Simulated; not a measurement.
# ZrBiS3: one candidate structure

Aim: relax ZrBiS3 from this start, hexagonal perovskite (2H) type (P6_3/mmc, No. 194), and see where it ends.

Computed with an electronic-structure code (DFT PBE, scalar-relativistic, plane waves, PAW, unless a step's input says otherwise).

### Step 1. The structure to begin with

Symmetry: P6_3/mmc, No. 194, hexagonal system. The conventional cell has a = 6.713 Å, b = 6.713 Å, c = 5.736 Å, α = 90.00°, β = 90.00°, γ = 120.00°. Zr (site symmetry -6m2) has 12 S at 3.37 to 3.60 Å in its first shell of neighbours. Bi (site symmetry -3m) is surrounded by 6 S at 2.22 Å. S (site symmetry mm2) has 2 Bi at 2.22 Å in its first shell of neighbours.

As a file:

```
Zr Bi S
1.0
     6.71336    0.00000    0.00000
    -3.35668    5.81394    0.00000
     0.00000    0.00000    5.73557
Zr Bi S
2 2 6
Direct
  0.33333 0.66667 0.75000
  0.66667 0.33333 0.25000
  0.00000 0.00000 0.50000
  0.00000 0.00000 0.00000
  0.14600 0.29200 0.25000
  0.85400 0.14600 0.75000
  0.85400 0.70800 0.75000
  0.14600 0.85400 0.25000
  0.70800 0.85400 0.25000
  0.29200 0.14600 0.75000
```

### Step 2. Probe: one point at the start

input.yaml reads:

```yaml
crystal:
  lattice:
    - [6.7133579877, 0.0, 0.0]
    - [-3.3566789939, 5.8139385621, 0.0]
    - [0.0, 0.0, 5.7355687248]
  atoms:
    - { symbol: Zr, position: [0.3333333333, 0.6666666667, 0.75] }
    - { symbol: Zr, position: [0.6666666667, 0.3333333333, 0.25] }
    - { symbol: Bi, position: [0.0, 0.0, 0.5] }
    - { symbol: Bi, position: [0.0, 0.0, 0.0] }
    - { symbol: S, position: [0.146, 0.2919999999, 0.25] }
    - { symbol: S, position: [0.854, 0.146, 0.75] }
    - { symbol: S, position: [0.854, 0.7080000001, 0.75] }
    - { symbol: S, position: [0.146, 0.854, 0.25] }
    - { symbol: S, position: [0.7080000001, 0.854, 0.25] }
    - { symbol: S, position: [0.2919999999, 0.146, 0.75] }
basis:
  ecutwfc: 420
kpoints:
  mp_grid: { grid: [3, 3, 4] }
hamiltonian:
  xc: pbe
scf:
  occupations: { method: gaussian, width: 0.1 }
  lower_state_search: "off"
output:
  forces: true
  stress: true
  eigenvalues: true
```

Started as:

```
$ dft run input.yaml --threads 1 --pin off --max-ram 2560MiB --backend cpu --events-out ev --progress --plain --runs-dir out
```

Log (excerpt; [...] marks lines left out):

```text
Warning: RAYON_NUM_THREADS=1 ignored (pool sized by the plan → 1); use --threads N
[...]
Pseudopotentials: kind: paw
Pseudopotential: Zr, paw, valence charge 12, recommended cutoff 420 eV (normal), Zr.paw
Pseudopotential: Bi, paw, valence charge 15, recommended cutoff 420 eV (normal), Bi.paw
Pseudopotential: S, paw, valence charge 6, recommended cutoff 420 eV (normal), S.paw
Functional definition: PBE
[...]
Crystal: 10 atoms, lattice volume = 223.865 Å³
Basis set: ecut = 420 eV, 4411 PW (Γ), exchange–correlation on 90×90×80 points (8 copies of the dense FFT grid, shifted against one another)
Bands: 55, of which v1, the nominal top of the filled ones, is band 45 counted from 1 (44 counted from 0)
Symmetry: 24 space group operations
[...]
Entropy (-TS):   -0.094318 eV (-9.432 meV/atom)
Fermi energy:    10.597922 eV
[...]
--- Forces (eV/Å), atoms counted from 1 ---
  atom   1  Zr     0.00000000     0.00000000     0.00000000
  atom   2  Zr    -0.00000000     0.00000000    -0.00000000
  atom   3  Bi    -0.00000000     0.00000000    -0.00000000
  atom   4  Bi    -0.00000000     0.00000000     0.00000000
  atom   5  S     -0.00000000    12.71155441    -0.00000000
  atom   6  S    -11.00852904     6.35577720    -0.00000000
  atom   7  S      0.00000000   -12.71155441     0.00000000
  atom   8  S     11.00852904    -6.35577720     0.00000000
[...]
--- Stress (GPa, compression-positive) ---
       34.427632      -0.000000       0.000000
        0.000000      34.427632       0.000000
        0.000000       0.000000      58.680783
  P = ⅓ Tr σ = 42.5120 GPa (425.120 kbar)
--- Band table (eV; the first three rows and the last of 9) ---
[...]
```

Run time: 13 s. Hardware: 1 thread of Arm Neoverse N1, shared host; peak memory 0.55 GiB.

Read-out: pressure 42.5 GPa, largest force 12.71 eV/Å, gap on this mesh none (metal). With stress or forces this large, a rough relaxation on a coarse mesh goes ahead of the careful one.

(Part 1 of 3 ends here.)
